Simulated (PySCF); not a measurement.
# ethylgermane (C₂H₈Ge): a tour of settings, part 2 of 2

PySCF 2.14.0. Atoms count from 0. The steps go on from the part before.

### Step 5. Ultraviolet spectrum: revPBE/def2-SVPD in cyclohexane

The job: settings as JSON, then the geometry in Å.

```
{"job": {"kind": "uv", "xc": "revPBE", "basis": "def2-SVPD", "solvent": "cyclohexane", "nstates": 12, "ntriplets": 2, "tda": false}, "charge": 0, "multiplicity": 1}
C     -1.386976     0.318000    -0.256495
C     -0.313087    -0.389346     0.560024
Ge     1.505315    -0.047149    -0.126442
H     -2.379464     0.113051     0.142286
H     -1.229750     1.395371    -0.243578
H     -1.359713    -0.013610    -1.293281
H     -0.366631    -0.064472     1.601013
H     -0.496340    -1.465712     0.557772
H      1.653311    -0.512936    -1.539740
H      2.549162    -0.743239     0.688689
H      1.829597     1.412711    -0.116210
```

Level: TDDFT revPBE/def2-SVPD, vertical, IEF-PCM cyclohexane (non-equilibrium linear response), core orbitals frozen in the response.

Output:

```text
coarse grid: 37552 points
cycle   1  E = -2157.4416331883  dE = -6.416e-01  |g| = 6.398e-01  |ddm| = 3.828e+00
cycle   2  E = -2157.3311473688  dE =  1.105e-01  |g| = 9.488e-01  |ddm| = 1.552e+00
cycle   3  E = -2157.5106052913  dE = -1.795e-01  |g| = 1.016e-01  |ddm| = 1.109e+00
cycle   4  E = -2157.5133620278  dE = -2.757e-03  |g| = 2.669e-02  |ddm| = 1.557e-01
cycle   5  E = -2157.5135017309  dE = -1.397e-04  |g| = 6.543e-03  |ddm| = 3.839e-02
cycle   6  E = -2157.5135132363  dE = -1.151e-05  |g| = 1.888e-03  |ddm| = 1.177e-02
cycle   7  E = -2157.5135140893  dE = -8.530e-07  |g| = 3.478e-04  |ddm| = 2.517e-03
final grid: 78432 points
cycle   8  E = -2157.5135039339  dE = -4.090e-08  |g| = 5.156e-04  |ddm| = 8.506e-03
cycle   9  E = -2157.5135038709  dE =  6.304e-08  |g| = 7.873e-04  |ddm| = 1.470e-03
cycle  10  E = -2157.5135039892  dE = -1.183e-07  |g| = 4.428e-05  |ddm| = 8.342e-04
cycle  11  E = -2157.5135039897  dE = -5.480e-10  |g| = 1.568e-05  |ddm| = 7.804e-05
converged SCF energy = -2157.5135039897

Static polarisability (au): isotropic 66.095, principal 59.295 62.433 76.557

Singlet excitations
state   eV       nm        f      main configurations
  1   6.9900    177.4   0.00556   H->L 0.99
  2   7.5146    165.0   0.21411   H->L+1 0.92
  3   7.7532    159.9   0.04043   H-1->L 0.99
  4   7.8336    158.3   0.05411   H-2->L 0.77, H->L+2 0.20
  5   7.9104    156.7   0.16525   H->L+2 0.73, H-2->L 0.22
  6   8.1158    152.8   0.04907   H-1->L+1 0.70, H->L+3 0.28
  7   8.1587    152.0   0.00986   H->L+3 0.69, H-1->L+1 0.29
  8   8.2066    151.1   0.06027   H-2->L+1 0.98
  9   8.2926    149.5   0.01542   H->L+4 0.98
 10   8.3813    147.9   0.01528   H-3->L 0.99
 11   8.6031    144.1   0.06082   H->L+5 0.94
 12   8.6404    143.5   0.00433   H-1->L+2 0.90

Triplet excitations (Tamm-Dancoff, eV): 6.7924 7.0167
```

Run time: 9.7 s. Hardware: 1 thread of Intel Xeon Platinum 8488C, shared host; peak memory 0.56 GiB.

Key values: HOMO -7.01 eV, LUMO -0.08 eV; lowest singlet 6.99 eV.

### Step 6. Spin-spin couplings: PBE0/cc-pVTZ

The job, as its differences from that of step 5:

```diff
@@ -1,2 +1,2 @@
-{"job": {"kind": "uv", "xc": "revPBE", "basis": "def2-SVPD", "solvent": "cyclohexane", "nstates": 12, "ntriplets": 2, "tda": false}, "charge": 0, "multiplicity": 1}
+{"job": {"kind": "j", "xc": "PBE0", "basis": "cc-pVTZ"}, "charge": 0, "multiplicity": 1}
 C     -1.386976     0.318000    -0.256495
```

With the program's defaults for keys left out, this is: PBE0/cc-pVTZ indirect spin-spin coupling, non-relativistic, gas phase.

Output:

```text
coarse grid: 37552 points
cycle   1  E = -2157.6779705553  dE = -5.974e-01  |g| = 4.935e-01  |ddm| = 6.018e+00
cycle   2  E = -2157.6614167044  dE =  1.655e-02  |g| = 5.474e-01  |ddm| = 1.372e+00
cycle   3  E = -2157.7170543577  dE = -5.564e-02  |g| = 5.007e-02  |ddm| = 7.647e-01
cycle   4  E = -2157.7176489204  dE = -5.946e-04  |g| = 1.674e-02  |ddm| = 9.465e-02
cycle   5  E = -2157.7177054987  dE = -5.658e-05  |g| = 3.459e-03  |ddm| = 2.758e-02
cycle   6  E = -2157.7177085363  dE = -3.038e-06  |g| = 6.116e-04  |ddm| = 6.384e-03
final grid: 78432 points
cycle   7  E = -2157.7176936100  dE = -8.169e-09  |g| = 6.661e-04  |ddm| = 3.367e-03
cycle   8  E = -2157.7176935782  dE =  3.179e-08  |g| = 7.592e-04  |ddm| = 2.159e-03
cycle   9  E = -2157.7176937138  dE = -1.355e-07  |g| = 2.467e-05  |ddm| = 1.159e-03
cycle  10  E = -2157.7176937139  dE = -9.777e-11  |g| = 2.652e-06  |ddm| = 3.561e-05
converged SCF energy = -2157.7176937139

Indirect spin-spin couplings (Hz)
  i      j    bonds     total        FC       PSO       DSO        SD
  0 C    1 C    1     20.576    20.393    -0.044     0.227         -
  0 C    3 H    1    112.797   110.747     1.403     0.647         -
  0 C    4 H    1    110.045   107.918     1.410     0.717         -
  0 C    5 H    1    110.087   107.960     1.410     0.717         -
  0 C    6 H    2     -4.135    -4.315     0.285    -0.105         -
  0 C    7 H    2     -4.137    -4.318     0.285    -0.105         -
  0 C    8 H    3      0.609     0.688     0.052    -0.131         -
  0 C    9 H    3      6.504     7.092     0.205    -0.793         -
  0 C   10 H    3      0.642     0.719     0.052    -0.129         -
  1 C    3 H    2     -3.511    -3.733     0.309    -0.086         -
  1 C    4 H    2     -3.807    -4.059     0.265    -0.012         -
  1 C    5 H    2     -3.804    -4.056     0.264    -0.012         -
  1 C    6 H    1    112.862   110.275     1.472     1.116         -
  1 C    7 H    1    112.853   110.265     1.472     1.116         -
  1 C    8 H    2      3.252     3.825     0.097    -0.670         -
  1 C    9 H    2      4.943     5.546     0.073    -0.676         -
  1 C   10 H    2      3.236     3.810     0.097    -0.671         -
  3 H    4 H    2    -11.714   -11.936     2.739    -2.517         -
  3 H    5 H    2    -11.683   -11.904     2.742    -2.521         -
  3 H    6 H    3      4.385     4.047     0.617    -0.278         -
  3 H    7 H    3      4.393     4.055     0.617    -0.278         -
  3 H    8 H    4     -0.989    -0.528     0.981    -1.443         -
  3 H    9 H    4      2.852     4.027     1.008    -2.184         -
  3 H   10 H    4     -0.990    -0.530     0.982    -1.442         -
  4 H    5 H    2    -11.415   -11.813     2.676    -2.279         -
  4 H    6 H    3      3.816     3.372     0.645    -0.200         -
  4 H    7 H    3     13.979    14.113     2.502    -2.636         -
  4 H    8 H    4     -0.735    -0.148     0.407    -0.994         -
  4 H    9 H    4     -1.925     0.226     0.843    -2.993         -
  4 H   10 H    4      0.513    -0.169    -0.582     1.263         -
  5 H    6 H    3     13.980    14.114     2.502    -2.636         -
  5 H    7 H    3      3.809     3.365     0.646    -0.201         -
  5 H    8 H    4      0.510    -0.167    -0.580     1.257         -
  5 H    9 H    4     -1.929     0.228     0.845    -3.003         -
  5 H   10 H    4     -0.726    -0.149     0.400    -0.977         -
  6 H    7 H    2    -12.198   -13.194     2.502    -1.507         -
  6 H    8 H    3      5.200     7.960     1.448    -4.209         -
  6 H    9 H    3     -0.541     0.088     0.315    -0.945         -
  6 H   10 H    3     -0.415     0.296     0.377    -1.088         -
  7 H    8 H    3     -0.373     0.325     0.371    -1.070         -
  7 H    9 H    3     -0.574     0.067     0.321    -0.962         -
  7 H   10 H    3      5.204     7.967     1.448    -4.211         -
  8 H    9 H    2     -0.862     2.656     1.041    -4.559         -
  8 H   10 H    2     -0.350     3.045     0.999    -4.394         -
  9 H   10 H    2     -0.898     2.602     1.037    -4.537         -
```

It took 19 s on 1 thread of Intel Xeon Platinum 8488C, shared host; peak memory 0.88 GiB.

This basis has no tight s functions, so the Fermi-contact terms are rough.

Couplings of 1 Hz or more over one to four bonds, nine at most for each number, with means over like pairs (isotopes 13C, 1H):

| pair | bonds | J (Hz) | Fermi contact (Hz) |
| --- | --- | --- | --- |
| C1–H6 | 1 | 112.9 | 110.3 |
| C0–H3 | 1 | 111.0 | 108.9 |
| C0–C1 | 1 | 20.6 | 20.4 |
| H6–H7 | 2 | -12.2 | -13.2 |
| H3–H4 | 2 | -11.6 | -11.9 |
| C0–H6 | 2 | -4.1 | -4.3 |
| C1–H8 | 2 | 3.8 | 4.4 |
| C1–H3 | 2 | -3.7 | -3.9 |
| H3–H6 | 3 | 7.4 | 7.2 |
| C0–H8 | 3 | 2.6 | 2.8 |
| H6–H8 | 3 | 1.4 | 2.8 |

Means hide unlike values in this fixed geometry: H3–H6 from 3.8 to 14.0 Hz; C0–H8 from 0.6 to 6.5 Hz; H6–H8 from -0.6 to 5.2 Hz. They hold only if the pairs exchange fast.

The spin-dipole term was not solved, so all couplings lack that part.

The response was solved for the nuclei of C, H alone, so couplings that need other nuclei can be missing.

Quadrupole couplings from the field gradients of the same density:

| atom | isotope | eQq/h (MHz) | η |
| --- | --- | --- | --- |
| Ge2 | 73Ge | -5.102 | 0.17 |

Joined with the shifts from before (PBE0/pcSseg-1, unscaled), the couplings predict the line list below for 400 MHz.

1H NMR δ 3.42 (t, J = 1.4 Hz, 3H), 1.25 (t, J = 7.4 Hz, 3H), 1.01 (qq, J = 7.4, 1.4 Hz, 2H). The letters are first-order; like nuclei with unlike couplings give more lines.

### Step 7. Run by run: electronic excitations

Excitations and ground-state properties, with basis size and wall time:

| run | lowest singlet (eV) | brightest (eV) | f | gap (eV) | α (Å³) | μ (D) | functions | time |
| --- | --- | --- | --- | --- | --- | --- | --- | --- |
| PBE0/def2-SVPD | 7.64 | 8.28 | 0.171 | 8.83 | 8.49 | 0.82 | 142 | 9.7 s |
| revPBE/def2-SVPD in cyclohexane | 6.99 | 7.51 | 0.214 | 6.93 | 9.79 | 0.96 | 142 | 9.7 s |

### Step 8. Summary of results

What follows sums up all 2 parts.

| quantity | value |
| --- | --- |
| 13C shifts against TMS (PBE0/pcSseg-1) | 13.9, 6.1 ppm |
| 1H shifts against TMS (PBE0/pcSseg-1, means over atoms taken as alike) | 3.42, 1.25, 1.01 ppm |
| 73Ge shifts against GeMe4 (PBE0/pcSseg-1) | -228 ppm |
| lowest singlet (PBE0/def2-SVPD) | 7.64 eV (162 nm), f = 0.004 |
| brightest single state of those computed | state 2, 8.28 eV, f = 0.171 |
| lowest triplet | 7.27 eV |
| largest coupling of the table (PBE0/cc-pVTZ) | 1J(C,H) C1–H6, 112.9 Hz (mean over like pairs) |
| range of the lowest singlet | 6.99 to 7.64 eV |
| property runs in this session | 5, of which 0 failed and 1 gave unsound results |

Single values in the summary come from the first sound run of each kind (PBE0/pcSseg-1; PBE0/def2-SVPD; PBE0/cc-pVTZ), which need not be the best level. At PBE0/pcSseg-1: Shielding is most anisotropic at Ge2 (span 213 ppm, paramagnetic term -1196 ppm). The first singlet state (HOMO→LUMO 0.98) lies at 7.64 eV and is weak; of the 6 states computed, the strongest absorption comes from state 2 at 8.28 eV. The lowest triplet lies 0.37 eV below the lowest singlet (triplets in Tamm-Dancoff, singlets in full TDDFT). Of the pairs tabulated at PBE0/cc-pVTZ, C1–H6 (mean over like pairs) couples most strongly (112.9 Hz; Fermi contact 110.3 Hz). The lowest singlet runs from 6.99 eV (revPBE/def2-SVPD in cyclohexane) to 7.64 eV (PBE0/def2-SVPD), while the orbital gap spans 6.93 to 8.83 eV. The lowest state need not be the same one in every run. The runs solved for a few states only, so the brightest column depends on that window. Spin-orbit coupling is left out, which matters for shieldings and couplings at and beside the heavy atoms. Couplings from bases without tight functions are rough.
